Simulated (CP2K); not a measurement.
**U-revPBE-D3(BJ)/TZVP-GTH (core potential, ngrids 4) run of SiN2H4F (SMILES N[Si](N)F)**

What is the vertical doublet–quartet gap of SiN2H4F at U-revPBE-D3(BJ)/TZVP-GTH (core potential, ngrids 4)? 

Program for the calculation: CP2K 2026.2.

## (1) The structure to begin with

SiN2H4F has 8 atoms, charge 0, and is taken as a doublet. SMILES: `N[Si](N)F`. The shape is that of a PBE0-D4/def2-TZVP optimisation. This is one conformer, not always the lowest.

Bond lengths: N1–Si2 1.712 Å, Si2–N3 1.701 Å, Si2–F4 1.611 Å, N1–H5 1.008 Å, N1–H6 1.008 Å, N3–H7 1.005 Å, N3–H8 1.009 Å. Angles: N1–Si2–N3 106.6°, N1–Si2–F4 103.4°, N3–Si2–F4 115.9°, Si2–N1–H5 119.3°, Si2–N1–H6 119.1°, Si2–N3–H7 121.7°, Si2–N3–H8 121.3°, H5–N1–H6 111.5°, H7–N3–H8 112.7°.

## (2) The energy at U-revPBE-D3(BJ)/TZVP-GTH (core potential, ngrids 4)

Input file qs.inp:

```
&GLOBAL
   PROJECT_NAME qs
   RUN_TYPE ENERGY
   PRINT_LEVEL MEDIUM
&END GLOBAL

&FORCE_EVAL
   METHOD QS
   &DFT
      BASIS_SET_FILE_NAME GTH_BASIS_SETS
      POTENTIAL_FILE_NAME GTH_POTENTIALS
      CHARGE 0
      MULTIPLICITY 2
      LSD T
      &QS
         METHOD GAPW
         EPS_DEFAULT 1.0E-10
      &END QS
      &MGRID
         CUTOFF 250
         REL_CUTOFF 50
         NGRIDS 4
      &END MGRID
      &POISSON
         PERIODIC NONE
         POISSON_SOLVER WAVELET
      &END POISSON
      &SCF
         SCF_GUESS ATOMIC
         EPS_SCF 1.0E-05
         MAX_SCF 40
         &OT ON
            MINIMIZER DIIS
            PRECONDITIONER FULL_ALL
         &END OT
         &OUTER_SCF
            EPS_SCF 1.0E-05
            MAX_SCF 2
         &END OUTER_SCF
      &END SCF
      &XC
         &XC_FUNCTIONAL
            &PBE
               PARAMETRIZATION REVPBE
            &END PBE
         &END XC_FUNCTIONAL
         &VDW_POTENTIAL
            POTENTIAL_TYPE PAIR_POTENTIAL
            &PAIR_POTENTIAL
               TYPE DFTD3(BJ)
               PARAMETER_FILE_NAME dftd3.dat
               REFERENCE_FUNCTIONAL revPBE
               R_CUTOFF 15
            &END PAIR_POTENTIAL
         &END VDW_POTENTIAL
      &END XC
      &PRINT
         &MOMENTS
            PERIODIC F
            REFERENCE COM
            MAX_MOMENT 1
         &END MOMENTS
         &MO_CUBES
            NLUMO 2
            NHOMO -1
            WRITE_CUBE F
         &END MO_CUBES
         &HIRSHFELD OFF
         &END HIRSHFELD
      &END PRINT
   &END DFT
   &SUBSYS
      &CELL
         ABC [angstrom] 10.3 10.3 10.3
         PERIODIC NONE
      &END CELL
      &COORD
         UNIT bohr
         N     -1.5399378     1.9492525    -0.6801124
         Si     0.9773664    -0.0391173    -1.0984978
         N      1.4745533    -1.4991197     1.7209736
         F      0.0856046    -1.8353020    -3.3901687
         H     -2.5165483     2.5490516    -2.2015309
         H     -1.4433728     3.2970052     0.6617821
         H      3.1154025    -2.3712283     2.1174381
         H      0.0209760    -2.1586342     2.7650473
      &END COORD
      &TOPOLOGY
         &CENTER_COORDINATES
         &END CENTER_COORDINATES
      &END TOPOLOGY
      &KIND N
         BASIS_SET TZVP-GTH-q5
         POTENTIAL GTH-PBE-q5
      &END KIND
      &KIND Si
         BASIS_SET TZVP-GTH-q4
         POTENTIAL GTH-PBE-q4
      &END KIND
      &KIND F
         BASIS_SET TZVP-GTH-q7
         POTENTIAL GTH-PBE-q7
      &END KIND
      &KIND H
         BASIS_SET TZVP-GTH-q1
         POTENTIAL GTH-PBE-q1
      &END KIND
   &END SUBSYS
&END FORCE_EVAL
```

Launch:

```bash
OMP_NUM_THREADS=1 cp2k.psmp -i qs.inp > qs.out 2>&1
```

The log of the run:

```text
CP2K| version string:                                       CP2K version 2026.2
[...]
 GLOBAL| Method name                                                        CP2K
[...]
 GLOBAL| Run type                                                         ENERGY
[...]
 DFT| Spin unrestricted (spin-polarized) Kohn-Sham calculation               UKS
 DFT| Multiplicity                                                             2
[...]
 DFT| Charge                                                                   0
[...]
 FUNCTIONAL| PBE:
[...]
 QS| Method:                                                                GAPW
[...]
 QS| Density cutoff [a.u.]:                                                125.0
[...]
 QS| Relative density cutoff [a.u.]:                                        25.0
[...]
                             - Atoms:                                          8
[...]
                             - Spherical basis functions:                     92
[...]
 Number of electrons:                                                         13
[...]
     1 OT DIIS     0.15E+00    1.9     0.06523974       -49.0841595066 -4.91E+01
[...]
    13 OT DIIS     0.15E+00    1.5     0.00000962       -50.5549322109 -2.36E-07
  *** SCF run converged in    13 steps ***
[...]
  Overlap energy of the core charge distribution:               0.00000044981268
  Self energy of the core charge distribution:               -129.91355866547224
  Core Hamiltonian energy:                                     37.39010325760096
  Hartree energy:                                              59.43115361558872
  Exchange-correlation energy:                                -11.37124990844319
  Dispersion energy:                                           -0.01345383476817
[...]
                     Mulliken Population Analysis
 #  Atom  Element  Kind  Atomic population (alpha,beta) Net charge  Spin moment
       1     N        1         2.824805     2.738196    -0.563001     0.086609
       2     Si       2         2.203218     1.315999     0.480783     0.887219
       3     N        1         2.763604     2.790239    -0.553844    -0.026635
       4     F        3         3.644003     3.619301    -0.263304     0.024701
       5     H        4         0.382155     0.385979     0.231866    -0.003823
       6     H        4         0.390821     0.391123     0.218056    -0.000302
       7     H        4         0.392960     0.390247     0.216793     0.002714
       8     H        4         0.398433     0.368916     0.232651     0.029518
 # Total charge and spin       13.000000    12.000000    -0.000000     1.000000
[...]
  Dipole moment [Debye]
    X= -0.2698677E+00 Y=  0.1022629E+01 Z=  0.1729729E+01  Total=      2.0274521
[...]
 WARNING : did not converge in ot_eigensolver
 number of iterations          299  exceeded maximum
 current gradient / target gradient   5.1681426463509182E-005  /    1.0000000000000001E-005
[...]
 WARNING : did not converge in ot_eigensolver
 number of iterations          299  exceeded maximum
 current gradient / target gradient   1.0053661476842341E-004  /    1.0000000000000001E-005
[...]
 HOMO - LUMO gap [eV] :    3.815660
 ENERGY| Total FORCE_EVAL ( QS ) energy [hartree]            -50.554932210905044
[...]
```

It took 25 s on 1 thread of Intel Xeon Platinum 8488C (Sapphire Rapids), shared host; peak memory 0.68 GiB.

## (3) The quartet, same level

Input file run.inp:

```
&GLOBAL
    PROJECT run
    RUN_TYPE ENERGY
    PRINT_LEVEL MEDIUM
&END GLOBAL
&FORCE_EVAL
    METHOD QS
    &DFT
        BASIS_SET_FILE_NAME GTH_BASIS_SETS
        POTENTIAL_FILE_NAME GTH_POTENTIALS
        MULTIPLICITY 4
        UKS T
        # Quickstep
        &QS
            METHOD GAPW
            EPS_DEFAULT 1.0E-10
        &END QS
        # plane-wave cutoff in Ry
        &MGRID
            CUTOFF 250
            REL_CUTOFF 50
            NGRIDS 4
        &END MGRID
        &POISSON
            PERIODIC NONE
            POISSON_SOLVER WAVELET
        &END POISSON
        # self-consistent field
        &SCF
            SCF_GUESS ATOMIC
            EPS_SCF 1.0E-05
            MAX_SCF 40
            &OT
                MINIMIZER DIIS
                PRECONDITIONER FULL_ALL
            &END OT
            &OUTER_SCF
                EPS_SCF 1.0E-05
                MAX_SCF 2
            &END OUTER_SCF
        &END SCF
        # functional
        &XC
            &XC_FUNCTIONAL
                &PBE
                    PARAMETRIZATION REVPBE
                &END PBE
            &END XC_FUNCTIONAL
            &VDW_POTENTIAL
                POTENTIAL_TYPE PAIR_POTENTIAL
                &PAIR_POTENTIAL
                    TYPE DFTD3(BJ)
                    PARAMETER_FILE_NAME dftd3.dat
                    REFERENCE_FUNCTIONAL revPBE
                    R_CUTOFF 15
                &END PAIR_POTENTIAL
            &END VDW_POTENTIAL
        &END XC
        # extra output
        &PRINT
            &MOMENTS
                PERIODIC F
                REFERENCE COM
                MAX_MOMENT 1
            &END MOMENTS
            &MO_CUBES
                NLUMO 2
                NHOMO -1
                WRITE_CUBE F
            &END MO_CUBES
            &HIRSHFELD OFF
            &END HIRSHFELD
        &END PRINT
    &END DFT
    # structure
    &SUBSYS
        &CELL
            ABC 10.3 10.3 10.3
            PERIODIC NONE
        &END CELL
        &COORD
            UNIT bohr
            N     -1.5399378     1.9492525    -0.6801124
            Si     0.9773664    -0.0391173    -1.0984978
            N      1.4745533    -1.4991197     1.7209736
            F      0.0856046    -1.8353020    -3.3901687
            H     -2.5165483     2.5490516    -2.2015309
            H     -1.4433728     3.2970052     0.6617821
            H      3.1154025    -2.3712283     2.1174381
            H      0.0209760    -2.1586342     2.7650473
        &END COORD
        &TOPOLOGY
            &CENTER_COORDINATES
            &END CENTER_COORDINATES
        &END TOPOLOGY
        &KIND N
            BASIS_SET TZVP-GTH-q5
            POTENTIAL GTH-PBE-q5
        &END KIND
        &KIND Si
            BASIS_SET TZVP-GTH-q4
            POTENTIAL GTH-PBE-q4
        &END KIND
        &KIND F
            BASIS_SET TZVP-GTH-q7
            POTENTIAL GTH-PBE-q7
        &END KIND
        &KIND H
            BASIS_SET TZVP-GTH-q1
            POTENTIAL GTH-PBE-q1
        &END KIND
    &END SUBSYS
&END FORCE_EVAL
```

Launch:

```bash
OMP_NUM_THREADS=1 cp2k.psmp -i run.inp > run.out 2>&1
```

The log of the run, cut to the lines that bear on the results:

```text
CP2K| version string:                                       CP2K version 2026.2
[...]
 GLOBAL| Method name                                                        CP2K
[...]
 GLOBAL| Run type                                                         ENERGY
[...]
 DFT| Spin unrestricted (spin-polarized) Kohn-Sham calculation               UKS
 DFT| Multiplicity                                                             4
[...]
 DFT| Charge                                                                   0
[...]
 FUNCTIONAL| PBE:
[...]
 QS| Method:                                                                GAPW
[...]
 QS| Density cutoff [a.u.]:                                                125.0
[...]
 QS| Relative density cutoff [a.u.]:                                        25.0
[...]
                             - Atoms:                                          8
[...]
                             - Spherical basis functions:                     92
[...]
 Number of electrons:                                                         14
[...]
     1 OT DIIS     0.15E+00    1.8     0.07514206       -48.5328465435 -4.85E+01
[...]
    15 OT DIIS     0.15E+00    1.4     0.00000584       -50.3168517328 -2.26E-07
  *** SCF run converged in    15 steps ***
[...]
  Overlap energy of the core charge distribution:               0.00000044981268
  Self energy of the core charge distribution:               -129.91355866547224
  Core Hamiltonian energy:                                     37.34785823596708
  Hartree energy:                                              59.60528714990551
  Exchange-correlation energy:                                -11.24639495018839
  Dispersion energy:                                           -0.01345383476817
[...]
                     Mulliken Population Analysis
 #  Atom  Element  Kind  Atomic population (alpha,beta) Net charge  Spin moment
       1     N        1         2.630191     2.365327     0.004482     0.264864
       2     Si       2         3.365022     1.268236    -0.633259     2.096786
       3     N        1         2.613006     2.336690     0.050304     0.276316
       4     F        3         3.617691     3.579286    -0.196977     0.038405
[...]
  Dipole moment [Debye]
    X=  0.5542894E+00 Y= -0.1194077E+00 Z= -0.2755526E-01  Total=      0.5676744
[...]
 HOMO - LUMO gap [eV] :    0.242253
 ENERGY| Total FORCE_EVAL ( QS ) energy [hartree]            -50.316851732840355
[...]
```

Run time: 83 s. Hardware: 1 thread of Intel Xeon Platinum 8488C (Sapphire Rapids), shared host; peak memory 0.68 GiB.

## (4) What came out

Level: U-revPBE-D3(BJ)/TZVP-GTH (core potential, ngrids 4).

| quantity | value |
| --- | --- |
| doublet: total energy | -50.55493 Eh |
| doublet: dipole moment | 2.03 D |
| doublet: HOMO energy (highest over α and β) | -4.51 eV |
| doublet: LUMO energy (lowest over α and β) | -2.54 eV |
| doublet: dispersion energy | -35.32 kJ/mol |
| doublet: ⟨S²⟩ | 0.752 |
| quartet: total energy | -50.31685 Eh |
| quartet: dipole moment | 0.57 D |
| quartet: HOMO energy (highest over α and β) | -1.19 eV |
| quartet: dispersion energy | -35.32 kJ/mol |
| quartet: ⟨S²⟩ | 3.756 |
| vertical energy of the quartet above the doublet | 6.478 eV |

At this shape the quartet lies 6.48 eV (625 kJ/mol) above the doublet.
